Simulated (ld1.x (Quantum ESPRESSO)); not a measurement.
# Mn: generating and testing an RRKJ potential

Aim: build the potential from the settings below, then test how well it stands in for the atom: other configurations, scattering, ghost states and the plane-wave cutoff that it needs.

The numbers are computed with ld1.x (Quantum ESPRESSO) 7.5 (PBEsol, scalar-relativistic, spin-unpolarised reference atom).

**1. The atom and the settings**

The settings as typed:

- element: manganese (Mn, Z = 25)
- type: norm-conserving RRKJ (Kleinman–Bylander form)
- frozen core: [Ar]
- valence charge: 7
- reference configuration: 3d5 4s2 4p0
- partial waves: 4p (bound, empty): rc 2.70 bohr; 3d (bound): rc 0.90 bohr; 4s (bound): rc 2.50 bohr
- local potential: the s channel
- core correction: Bessel-smoothed model core inside 0.55 bohr

The outer shells as boxes (Hund's rule for the drawing; the calculation is spin-unpolarised):

```
[Ar] core
3d [↑ ][↑ ][↑ ][↑ ][↑ ]
4s [↑↓]
4p [  ][  ][  ]
```

The nodes and maxima of the atom's own shells, from an earlier all-electron run, set the scale for the radii.

All-electron outer shells of the reference configuration (PBEsol, scalar-relativistic, ld1.x):

| shell | level (eV) | outermost node (bohr) | outermost maximum (bohr) |
| --- | --- | --- | --- |
| 3s | -85.64 | 0.34 | 0.74 |
| 3p | -54.48 | 0.31 | 0.75 |
| 3d | -6.79 | – | 0.76 |
| 4s | -5.12 | 1.05 | 2.51 |
| 4p | -1.35 | 1.16 | 3.38 |

**2. Generation**

Mn.in

```
 &input
   title='Mn', zed=25., rel=1, dft='PBESOL', iswitch=3,
   config='[Ar] 3d5 4s2 4p0',
   nld=3, rlderiv=2.95, eminld=-2.0, emaxld=5.0, deld=0.02
 /
 &inputp
   pseudotype=2, tm=.false., lloc=0,
   nlcc=.true., new_core_ps=.true., rcore=0.55,
   file_pseudopw='Mn.UPF', file_wfcaegen='ae.wfc', file_wfcncgen='nc.wfc', file_beta='beta', file_chi='chi'
 /
3
4P  2  1   0.00   0.00  2.70  2.70  0.0
3D  3  2   5.00   0.00  0.90  0.90  0.0
4S  1  0   2.00   0.00  2.50  2.50  0.0
 &test
   configts(1)='3d5 4s2 4p0'
 /
```

Started as:

```console
$ ld1.x < Mn.in > Mn.out
```

What the program wrote to Mn.out (without the banner and most projector matrices):

```text
     Program LD1 v.7.5
     --------------------------- All-electron run ----------------------------

     Mn
     scalar relativistic calculation

     atomic number is 25.00
     dft =PBESOL   lsd =0 sic =0 latt =0  beta=0.20 tr2=1.0E-14
     Exchange-correlation= PBESOL
                           (   1   4  10   8   0   0   0)
     mesh =1187 r(mesh) = 100.09544 a.u. xmin = -7.00 dx = 0.01250
     1 Ry =  13.60569312 eV, c = 137.03599908

     n l     nl                  e(Ry)          e(Ha)          e(eV)
     1 0     1S 1( 2.00)      -472.0547      -236.0274     -6422.6318
     2 0     2S 1( 2.00)       -54.6174       -27.3087      -743.1073
     2 1     2P 1( 6.00)       -46.2864       -23.1432      -629.7589
     3 0     3S 1( 2.00)        -6.2947        -3.1474       -85.6441
     3 1     3P 1( 6.00)        -4.0044        -2.0022       -54.4824
     3 2     3D 1( 5.00)        -0.4993        -0.2497        -6.7940
     4 0     4S 1( 2.00)        -0.3766        -0.1883        -5.1246
     4 1     4P 1( 0.00)        -0.0990        -0.0495        -1.3473

     final scf error:  8.7E-15 reached in  28 iterations

     Etot =   -2314.330920 Ry,   -1157.165460 Ha,  -31488.076280 eV

     Ekin =    2339.588539 Ry,    1169.794269 Ha,   31831.723693 eV
     Encl =   -5527.166570 Ry,   -2763.583285 Ha,  -75200.932189 eV
     Eh   =     974.781424 Ry,     487.390712 Ha,   13262.576924 eV
     Exc  =    -101.534313 Ry,     -50.767157 Ha,   -1381.444708 eV

     normalization and overlap integrals

     s(1S/1S) =  1.000000  <r> =   0.0609  <r2> =    0.0050  r(max) =   0.0400
     s(2S/2S) =  1.000000  <r> =   0.2797  <r2> =    0.0924  r(max) =   0.2331
     s(2P/2P) =  1.000000  <r> =   0.2473  <r2> =    0.0752  r(max) =   0.1885
     s(3S/3S) =  1.000000  <r> =   0.8522  <r2> =    0.8387  r(max) =   0.7361
     s(3P/3P) =  1.000000  <r> =   0.9048  <r2> =    0.9664  r(max) =   0.7547
     s(3D/3D) =  1.000000  <r> =   1.2237  <r2> =    2.0297  r(max) =   0.7642
     s(4S/4S) =  1.000000  <r> =   3.0808  <r2> =   11.0264  r(max) =   2.5058
     s(4P/4P) =  1.000000  <r> =   4.4782  <r2> =   24.1204  r(max) =   3.3825

     ------------------------ End of All-electron run ------------------------

     --------------------- Generating NC pseudopotential ---------------------

      Generating local pot.: lloc=0, matching radius rcloc =   2.5000

      Computing core charge for nlcc:

       r > 0.55 : true rho core
      Core charge pseudized with two Bessel functions
      Integrated core pseudo-charge :   9.90

      Wfc   4P  rcut= 2.667  Estimated cut-off energy=       24.03 Ry
      This function has    0 nodes for 0 < r <    2.667

      Wfc   3D  rcut= 0.910  Estimated cut-off energy=      278.41 Ry
      This function has    0 nodes for 0 < r <    0.910

     ------------------- End of pseudopotential generation -------------------

     [... the all-electron block is printed once more ...]


     Computing logarithmic derivative in   2.96653
     Computing logarithmic derivative in   2.96653
     Computing the partial wave expansion
       no projector for channel:   0
     R is outside the sphere for l=    1 j= 0.00
     R is outside the sphere for l=    2 j= 0.00

     ---------------------- Testing the pseudopotential ----------------------

     Mn
     scalar relativistic calculation

     atomic number is 25.00   valence charge is  7.00
     dft =PBESOL   lsd =0 sic =0 latt =0  beta=0.20 tr2=1.0E-14
     mesh =1187 r(mesh) = 100.09544 xmin = -7.00 dx = 0.01250

     n l     nl             e AE (Ry)        e PS (Ry)    De AE-PS (Ry)
     3 2     3D   1( 5.00)       -0.49935       -0.49935        0.00000
     1 0     4S   1( 2.00)       -0.37665       -0.37665        0.00000
     2 1     4P   1( 0.00)       -0.09902       -0.09902       -0.00000

     eps = 9.2E-15  iter = 13

     Etot =   -2314.330920 Ry,   -1157.165460 Ha,  -31488.076280 eV
     Etotps =   -48.243275 Ry,     -24.121638 Ha,    -656.383195 eV

     Ekin =      57.934550 Ry,      28.967275 Ha,     788.239707 eV
     Encl =     -40.948221 Ry,     -20.474110 Ha,    -557.128925 eV
     Ehrt =      27.716802 Ry,      13.858401 Ha,     377.106305 eV
     Ecxc =     -28.116809 Ry,     -14.058405 Ha,    -382.548678 eV
     (Ecc =     -18.101320 Ry,      -9.050660 Ha,    -246.281001 eV)
     Epseu=     -64.829597 Ry,     -32.414799 Ha,    -882.051604 eV

     ---------------------- End of pseudopotential test ----------------------
```

Run time: 1.3 s. Hardware: 1 thread of Neoverse-V1, shared host. This counts the later configuration tests of the new file too.

Partial waves on a coarse radial grid (AE all-electron, PS pseudo):

```csv
r (bohr),4p AE,4p PS,4s AE,4s PS
0.135,0.1044,0.0007,0.1246,0.0164
0.270,0.0332,0.0030,0.0987,0.0337
0.405,-0.0879,0.0077,-0.1096,0.0528
0.540,-0.1625,0.0155,-0.2459,0.0747
0.675,-0.1792,0.0276,-0.2672,0.1006
0.810,-0.1531,0.0447,-0.2049,0.1316
0.945,-0.1021,0.0672,-0.0984,0.1685
1.080,-0.0392,0.0950,0.0236,0.2121
1.215,0.0270,0.1276,0.1437,0.2623
1.350,0.0919,0.1638,0.2528,0.3178
1.485,0.1527,0.2022,0.3470,0.3765
1.620,0.2082,0.2412,0.4252,0.4349
1.755,0.2579,0.2793,0.4878,0.4889
1.890,0.3019,0.3152,0.5363,0.5352
2.025,0.3405,0.3483,0.5723,0.5714
2.160,0.3737,0.3779,0.5972,0.5969
2.295,0.4021,0.4039,0.6127,0.6127
2.430,0.4260,0.4265,0.6201,0.6201
2.565,0.4457,0.4457,0.6207,0.6207
2.700,0.4615,0.4615,0.6157,0.6157
2.835,0.4739,0.4739,0.6061,0.6061
2.970,0.4830,0.4830,0.5926,0.5926
3.105,0.4893,0.4893,0.5762,0.5762
3.240,0.4929,0.4929,0.5574,0.5574
3.375,0.4942,0.4942,0.5369,0.5369
3.510,0.4935,0.4935,0.5151,0.5151
```

**3. Transferability test**

Mn.test.in

```
 &input
   title='Mn', zed=25., rel=1, dft='PBESOL', iswitch=2,
   config='[Ar] 3d5 4s2 4p0'
 /
 &test
   file_pseudo='Mn.UPF', nconf=8,
   configts(1)='3d5 4s2 4p0',
   configts(2)='3d5 4s1 4p0',
   configts(3)='3d5 4s0 4p0',
   configts(4)='3d4 4s0 4p0',
   configts(5)='3d5.5 4s1.5 4p0',
   configts(6)='3d4 4s2 4p1',
   configts(7)='3d3 4s0 4p0',
   configts(8)='3d4 4s2 4p0'
 /
```

Started as:

```console
$ ld1.x < Mn.test.in > Mn.test.out
```

Mn.test.out, the pseudopotential blocks, each with the warnings that came before it:

```text
     ---------------------- Testing the pseudopotential ----------------------

     Mn
     scalar relativistic calculation

     atomic number is 25.00   valence charge is  7.00
     dft =PBESOL   lsd =0 sic =0 latt =0  beta=0.20 tr2=1.0E-14
     mesh =1187 r(mesh) = 100.09544 xmin = -7.00 dx = 0.01250

     n l     nl             e AE (Ry)        e PS (Ry)    De AE-PS (Ry)
     3 2     3D   1( 5.00)       -0.49935       -0.49935        0.00000
     1 0     4S   1( 2.00)       -0.37665       -0.37665        0.00000
     2 1     4P   1( 0.00)       -0.09902       -0.09902        0.00000

     eps = 3.7E-15  iter = 17

     Etot =   -2314.330920 Ry,   -1157.165460 Ha,  -31488.076280 eV
     Etotps =   -48.243275 Ry,     -24.121637 Ha,    -656.383189 eV

     Ekin =      57.934549 Ry,      28.967275 Ha,     788.239698 eV
     Encl =     -40.948221 Ry,     -20.474110 Ha,    -557.128925 eV
     Ehrt =      27.716802 Ry,      13.858401 Ha,     377.106299 eV
     Ecxc =     -28.116809 Ry,     -14.058405 Ha,    -382.548676 eV
     (Ecc =     -18.101320 Ry,      -9.050660 Ha,    -246.281001 eV)
     Epseu=     -64.829596 Ry,     -32.414798 Ha,    -882.051585 eV

     ---------------------- End of pseudopotential test ----------------------

     ---------------------- Testing the pseudopotential ----------------------

     Mn
     [...]
     n l     nl             e AE (Ry)        e PS (Ry)    De AE-PS (Ry)
     3 2     3D   1( 5.00)       -1.09763       -1.09227       -0.00535  !
     1 0     4S   1( 1.00)       -0.87298       -0.87451        0.00153
     2 1     4P   1( 0.00)       -0.52585       -0.52685        0.00100

     eps = 1.5E-15  iter = 12

     Etot =   -2313.711153 Ry,   -1156.855577 Ha,  -31479.643927 eV
     Etotps =   -47.622854 Ry,     -23.811427 Ha,    -647.941937 eV
     dEtot_ae =       0.619766 Ry
     dEtot_ps =       0.620421 Ry,   Delta E=      -0.000654 Ry

     [...]
     ---------------------- End of pseudopotential test ----------------------

     ---------------------- Testing the pseudopotential ----------------------

     Mn
     [...]
     n l     nl             e AE (Ry)        e PS (Ry)    De AE-PS (Ry)
     3 2     3D   1( 5.00)       -1.78459       -1.77581       -0.00878  !
     1 0     4S   1( 0.00)       -1.41309       -1.41971        0.00662  !
     2 1     4P   1( 0.00)       -1.00490       -1.00976        0.00485

     eps = 2.0E-15  iter = 12

     Etot =   -2312.571083 Ry,   -1156.285542 Ha,  -31464.132484 eV
     Etotps =   -46.479055 Ry,     -23.239527 Ha,    -632.379758 eV
     dEtot_ae =       1.759837 Ry
     dEtot_ps =       1.764220 Ry,   Delta E=      -0.004383 Ry

     [...]
     ---------------------- End of pseudopotential test ----------------------

     ---------------------- Testing the pseudopotential ----------------------

     Mn
     [...]
     n l     nl             e AE (Ry)        e PS (Ry)    De AE-PS (Ry)
     3 2     3D   1( 4.00)       -3.02539       -3.11232        0.08693  !
     1 0     4S   1( 0.00)       -2.19616       -2.21373        0.01757  !
     2 1     4P   1( 0.00)       -1.70098       -1.70005       -0.00092

     eps = 7.4E-15  iter =  7

     Etot =   -2310.183860 Ry,   -1155.091930 Ha,  -31431.652658 eV
     Etotps =   -44.057374 Ry,     -22.028687 Ha,    -599.431116 eV
     dEtot_ae =       4.147060 Ry
     dEtot_ps =       4.185900 Ry,   Delta E=      -0.038840 Ry

     [...]
     ---------------------- End of pseudopotential test ----------------------

     ---------------------- Testing the pseudopotential ----------------------

     Mn
     [...]
     n l     nl             e AE (Ry)        e PS (Ry)    De AE-PS (Ry)
     3 2     3D   1( 5.50)       -0.36120       -0.34389       -0.01732  !
     1 0     4S   1( 1.50)       -0.33792       -0.34176        0.00383
     2 1     4P   1( 0.00)       -0.08065       -0.08309        0.00243

     eps = 4.6E-15  iter = 11

     Etot =   -2314.366577 Ry,   -1157.183289 Ha,  -31488.561422 eV
     Etotps =   -48.273100 Ry,     -24.136550 Ha,    -656.788991 eV
     dEtot_ae =      -0.035657 Ry
     dEtot_ps =      -0.029826 Ry,   Delta E=      -0.005831 Ry

     [...]
     ---------------------- End of pseudopotential test ----------------------

     ---------------------- Testing the pseudopotential ----------------------

     Mn
     [...]
     n l     nl             e AE (Ry)        e PS (Ry)    De AE-PS (Ry)
     3 2     3D   1( 4.00)       -0.95585       -1.03719        0.08134  !
     1 0     4S   1( 2.00)       -0.52892       -0.52871       -0.00021
     2 1     4P   1( 1.00)       -0.19238       -0.18848       -0.00389

     eps = 5.1E-15  iter = 22

     Etot =   -2313.755543 Ry,   -1156.877772 Ha,  -31480.247880 eV
     Etotps =   -47.630404 Ry,     -23.815202 Ha,    -648.044666 eV
     dEtot_ae =       0.575377 Ry
     dEtot_ps =       0.612870 Ry,   Delta E=      -0.037493 Ry

     [...]
     ---------------------- End of pseudopotential test ----------------------

     Warning: n=3, l=2 expected 0 nodes, found 1
     ---------------------- Testing the pseudopotential ----------------------

     Mn
     [...]
     n l     nl             e AE (Ry)        e PS (Ry)    De AE-PS (Ry)
     3 2     3D   1( 3.00)       -4.46030       -4.67731        0.21701  !
     1 0     4S   1( 0.00)       -3.08143       -3.13780        0.05636  !
     2 1     4P   1( 0.00)       -2.50771       -2.50442       -0.00329

     eps = 2.7E-16  iter =  7

     Etot =   -2306.455933 Ry,   -1153.227966 Ha,  -31380.931622 eV
     Etotps =   -40.178501 Ry,     -20.089250 Ha,    -546.656349 eV
     dEtot_ae =       7.874987 Ry
     dEtot_ps =       8.064774 Ry,   Delta E=      -0.189787 Ry

     [...]
     ---------------------- End of pseudopotential test ----------------------

     ---------------------- Testing the pseudopotential ----------------------

     Mn
     [...]
     n l     nl             e AE (Ry)        e PS (Ry)    De AE-PS (Ry)
     3 2     3D   1( 4.00)       -1.48828       -1.55919        0.07091  !
     1 0     4S   1( 2.00)       -0.99860       -0.99556       -0.00304
     2 1     4P   1( 0.00)       -0.61280       -0.60464       -0.00817  !

     eps = 2.8E-15  iter = 16

     Etot =   -2313.359785 Ry,   -1156.679892 Ha,  -31474.863311 eV
     Etotps =   -47.240685 Ry,     -23.620343 Ha,    -642.742265 eV
     dEtot_ae =       0.971135 Ry
     dEtot_ps =       1.002589 Ry,   Delta E=      -0.031454 Ry

     [...]
     ---------------------- End of pseudopotential test ----------------------
```

Excitation and ionisation energies from 3d5 4s2 4p0, with the error of the potential. A star marks tests that logged a warning.

```csv
valence configuration,charge,ΔE all-electron (eV),error AE − PS (meV)
3d5 4s1 4p0,+1,8.432,-8.9
3d5 4s0 4p0,+2,23.944,-60
3d4 4s0 4p0,+3,56.424,-528
3d5.5 4s1.5 4p0,0,-0.485,-79
3d4 4s2 4p1,0,7.828,-510
3d3 4s0 4p0 *,+4,107.145,-2582
3d4 4s2 4p0,+1,13.213,-428
```

**4. Scattering by logarithmic derivatives**

Taken from the files of the generation run. The phase is arctan(r·u′/u) with u = r·R, unwrapped, with energies in Ry. A pole is an energy at which the radial function vanishes at the test radius. The pseudo phase is shifted by a multiple of π to meet the all-electron one at the reference energy. Levels narrower than the energy grid can be missing from the poles. The last column is the largest difference on the grid between −1 and +1 Ry.

```tsv
channel	radius (bohr)	reference (Ry)	poles AE	poles PS	window around the reference with phases within 0.05 rad (Ry)	largest difference near zero (rad)
s	2.97	-0.38	0.84	0.81	below 2.0	0.008
p	2.97	-0.10	1.66	1.64	below 3.6	0.003
d	2.97	-0.50	-0.42, 3.13	-0.41, 4.05	below 0.4	0.205
```

Phases (rad) along the scan:

```csv
E (Ry),d AE,d PS,s AE,s PS
-2.00,1.337,1.338,1.267,1.266
-1.52,1.301,1.303,1.184,1.182
-1.04,1.229,1.233,0.987,0.985
-0.56,0.028,0.041,0.171,0.170
-0.08,-1.855,-1.841,-1.136,-1.138
0.40,-2.051,-2.005,-1.455,-1.459
0.88,-2.509,-2.304,-1.578,-1.586
1.36,-3.753,-3.169,-1.657,-1.673
1.84,-4.372,-4.109,-1.730,-1.765
2.32,-4.568,-4.429,-1.824,-1.921
2.80,-4.666,-4.563,-1.996,-2.435
3.28,-4.732,-4.637,-2.502,-3.988
3.76,-4.789,-4.688,-3.785,-4.450
4.24,-4.853,-4.727,-4.324,-4.590
4.72,-4.947,-4.761,-4.496,-4.662
```

**5. Cutoff and ghost test in a Bessel basis**

This step uses the generator's waves and projectors in a separate script. Basis: spherical Bessel functions vanishing at 20 bohr, q² up to the cutoff; potential fixed at the reference.

All-electron valence levels (Ry): 4p -0.0990, 3d -0.4994, 4s -0.3766. The lowest levels of each channel (Ry) by cutoff; the last column sums, over occupied levels, occupation times the distance from the level at 400 Ry. A positive value at high cutoff is not a bound level.

```csv
cutoff (Ry),p #1,d #1,s #1,f #1,Σ f·Δε (mRy)
8,-0.0970,0.0574,-0.3743,0.1105,2788.9
21,-0.0990,0.0573,-0.3765,0.1105,2784.1
45,-0.0990,0.0565,-0.3766,0.1105,2779.6
80,-0.0990,-0.0489,-0.3766,0.1105,2252.8
140,-0.0990,-0.4786,-0.3766,0.1105,104.2
180,-0.0990,-0.4986,-0.3766,0.1105,4.3
200,-0.0990,-0.4993,-0.3766,0.1105,0.5
260,-0.0990,-0.4994,-0.3766,0.1105,0.1
400,-0.0990,-0.4994,-0.3766,0.1105,0.0
```

The sum stays within 10 mRy from 180 Ry and within 1 mRy from 200 Ry. The sum leaves out empty levels, which can need more. Ghost test: no level below the all-electron spectrum of its channel (p, d, s, f tested).

**6. Outcome**

| quantity | value |
| --- | --- |
| cutoffs for 10 and 1 mRy, occupied levels | 180 Ry and 200 Ry |
| bound ghosts | none found |
| largest test error (AE − PS) | -2582 meV, for 3d3 4s0 4p0 (this test logged a warning) |
| largest phase difference near zero energy, channels read | 0.205 rad |

By total energies transferability is poor: the largest error is 2582 meV on 107.1 eV, for 3d3 4s0 4p0. That test lies far up in energy; among those under 40 eV, nearer to bonding, the largest error is 510 meV. It counts as very hard, with 180 Ry needed at the looser tolerance. The slowest occupied level is 3d: taken alone it needs 180 Ry to come within 1 mRy, against 18 Ry for 4s. The Bessel-basis test finds no level below the valence levels. These are tests on the free atom; a crystal test is still owed.
